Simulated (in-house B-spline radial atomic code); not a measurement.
# Og¹⁰⁷⁺: symmetry-violating constants of one valence electron

Aim: for Og¹⁰⁷⁺, one electron outside the core [He] 2s2 2p6, the dipole amplitudes that the weak charge of the nucleus induces, the enhancement of an electron EDM and the field-shift constants, at three levels.

The numbers are computed with an in-house B-spline radial atomic code, version 1 (Dirac-Hartree-Fock, RPA and Brueckner orbitals, sums over states, B-spline basis), except any that are marked as measured or tabulated.

## Step 1: Starting point

- element: oganesson (Z = 118)
- charge: +107
- closed core: [He] 2s2 2p6
- nucleus: mass number 295, rms radius 6.135 fm
- note: configuration taken from the isoelectronic series

## Step 2: The run

Settings:

```ini
basis_form = 2
Z = 118
core_configuration = [He] 2s2 2p6
rms_radius = 6.1351936736526005
mass_number = 295
speed_of_light = 137.035999084
box_radius = 0.648
lmax = 6
intervals = 51
virtual_cutoff = 27848.0
```

The run is started by

```
> python run_mb.py task.json out
```

The settings stand in task.json.

Results of the run (chosen fields of its result record, rounded):

```text
{
  "status": "converged",
  "levels_used [hartree]": {
    "3s1/2": [-870.3203, -870.3729],
    "4s1/2": [-458.8976, -458.9149],
    "5s1/2": [-281.5168, -281.5247],
    "3p1/2": [-859.7589, -859.8352],
    "4p1/2": [-454.693, -454.7186],
    "5p1/2": [-279.478, -279.4899],
    "3p3/2": [-703.9581, -703.9972],
    "4p3/2": [-391.6707, -391.6856],
    "5p3/2": [-248.02, -248.0274],
    "3d3/2": [-691.2944, -691.3507],
    "4d3/2": [-386.8732, -386.8905],
    "5d3/2": [-245.7573, -245.7653],
    "3d5/2": [-664.7597, -664.7967],
    "4d5/2": [-375.3915, -375.4026],
    "5d5/2": [-239.7847, -239.7898]
  },
  "lowest_core_excitation [hartree]": 726.375
}
```

Run time: 5.1 s. Hardware: 1 thread of Arm Neoverse V2, shared host; peak memory 0.18 GiB.

Valence levels (eV):

| state | DHF | Brueckner | shift |
| --- | --- | --- | --- |
| 3s1/2 | -23682.6 | -23684.1 | -1.43 |
| 4s1/2 | -12487.2 | -12487.7 | -0.472 |
| 5s1/2 | -7660.46 | -7660.68 | -0.217 |
| 3p1/2 | -23395.2 | -23397.3 | -2.08 |
| 4p1/2 | -12372.8 | -12373.5 | -0.697 |
| 5p1/2 | -7604.99 | -7605.31 | -0.322 |
| 3p3/2 | -19155.7 | -19156.7 | -1.07 |
| 4p3/2 | -10657.9 | -10658.3 | -0.407 |
| 5p3/2 | -6748.97 | -6749.17 | -0.202 |

## Step 3: Parity-violating amplitudes

The record's fields for this part:

```text
{
  "pnc": [
    ["4s1/2", "3s1/2", 0.3784, 0.38193, 0.38266],
    ["3d3/2", "3s1/2", 1.8228, 1.8427, 1.8474],
    ["4p1/2", "3p1/2", 0.36988, 0.37493, 0.37599],
    ["3p3/2", "3p1/2", 2.1206, 2.145, 2.1505],
    ["5s1/2", "3s1/2", 0.15936, 0.16023, 0.16051]
  ]
}
```

Size of E1 per unit weak charge (10⁻¹¹ e bohr):

| pair of states | DHF | RPA | Brueckner + RPA |
| --- | --- | --- | --- |
| 4s1/2 – 3s1/2 | 0.3784 | 0.3819 | 0.3827 |
| 3d3/2 – 3s1/2 | 1.823 | 1.843 | 1.847 |
| 4p1/2 – 3p1/2 | 0.3699 | 0.3749 | 0.3760 |
| 3p3/2 – 3p1/2 | 2.121 | 2.145 | 2.151 |
| 5s1/2 – 3s1/2 | 0.1594 | 0.1602 | 0.1605 |

## Step 4: T-violating constants

In the record:

```text
{
  "edm": [
    ["3s1/2", 2388.9, 2414.6, 2420.8, -23.242, -23.496, -23.556],
    ["4s1/2", 4780.0, 4845.0, 4855.7, -46.812, -47.452, -47.557],
    ["3p1/2", -2423.2, -2449.3, -2455.4, 23.579, 23.837, 23.898],
    ["4p1/2", -4827.9, -4893.5, -4904.2, 47.284, 47.931, 48.036]
  ]
}
```

Enhancement factor of the electron EDM:

| state | DHF | RPA | Brueckner + RPA |
| --- | --- | --- | --- |
| 3s1/2 | 2389 | 2415 | 2421 |
| 4s1/2 | 4780 | 4845 | 4856 |
| 3p1/2 | -2423 | -2449 | -2455 |
| 4p1/2 | -4828 | -4894 | -4904 |

## Step 5: Response to the nuclear radius

In the record:

```text
{
  "field_shift [state, GHz/fm^2 (three levels)]": [
    ["3s1/2", 701970.0, 692600.0, 692810.0],
    ["4s1/2", 277160.0, 273310.0, 273370.0],
    ["3p1/2", 211820.0, 189290.0, 189380.0],
    ["4p1/2", 86997.0, 78391.0, 78418.0],
    ["3p3/2", 1.4562, -8885.5, -8887.6],
    ["4p3/2", 0.67086, -3688.9, -3689.5],
    ["3d3/2", 0.029956, -5661.2, -5662.6],
    ["4d3/2", 0.018707, -2372.1, -2372.3],
    ["3d5/2", 5.3115e-07, -3734.5, -3735.1],
    ["4d5/2", 3.5779e-07, -1619.9, -1620.0]
  ]
}
```

Field-shift constants (GHz/fm²):

| state | DHF | RPA | Brueckner + RPA |
| --- | --- | --- | --- |
| 3s1/2 | 701970 | 692600 | 692810 |
| 4s1/2 | 277160 | 273310 | 273370 |
| 3p1/2 | 211820 | 189290 | 189380 |
| 4p1/2 | 86997 | 78391 | 78418 |
| 3p3/2 | 1.456 | -8886 | -8888 |
| 4p3/2 | 0.6709 | -3689 | -3690 |
| 3d3/2 | 0.02996 | -5661 | -5663 |
| 4d3/2 | 0.01871 | -2372 | -2372 |

## Step 6: Summary of results

| quantity | value |
| --- | --- |
| E1 (4s1/2 – 3s1/2) per unit weak charge | 0.3827 × 10⁻¹¹ e bohr |
| EDM enhancement, 3s1/2 | 2421 |
| atomic EDM per C_SP and nucleon, 3s1/2 | -23.56 × 10⁻²⁰ e cm |
| field shift, 3s1/2 | 692810 GHz/fm² |

In words: For 4s1/2 – 3s1/2 core polarisation (RPA) moves the amplitude by +0.93 % and the Brueckner orbitals by a further +0.19 %. The EDM enhancement of 3s1/2 is 2421, so in that state the EDM exceeds the electron's own. These effects come from s and p1/2 electrons at the nucleus and grow steeply with Z. 3p3/2 has no density at the nucleus, so its DHF field shift is near zero; the RPA value, -8886 GHz/fm², comes from the core's response and has the opposite sign to that of the s states. Breit, QED, the neutron skin and higher orders are left out.
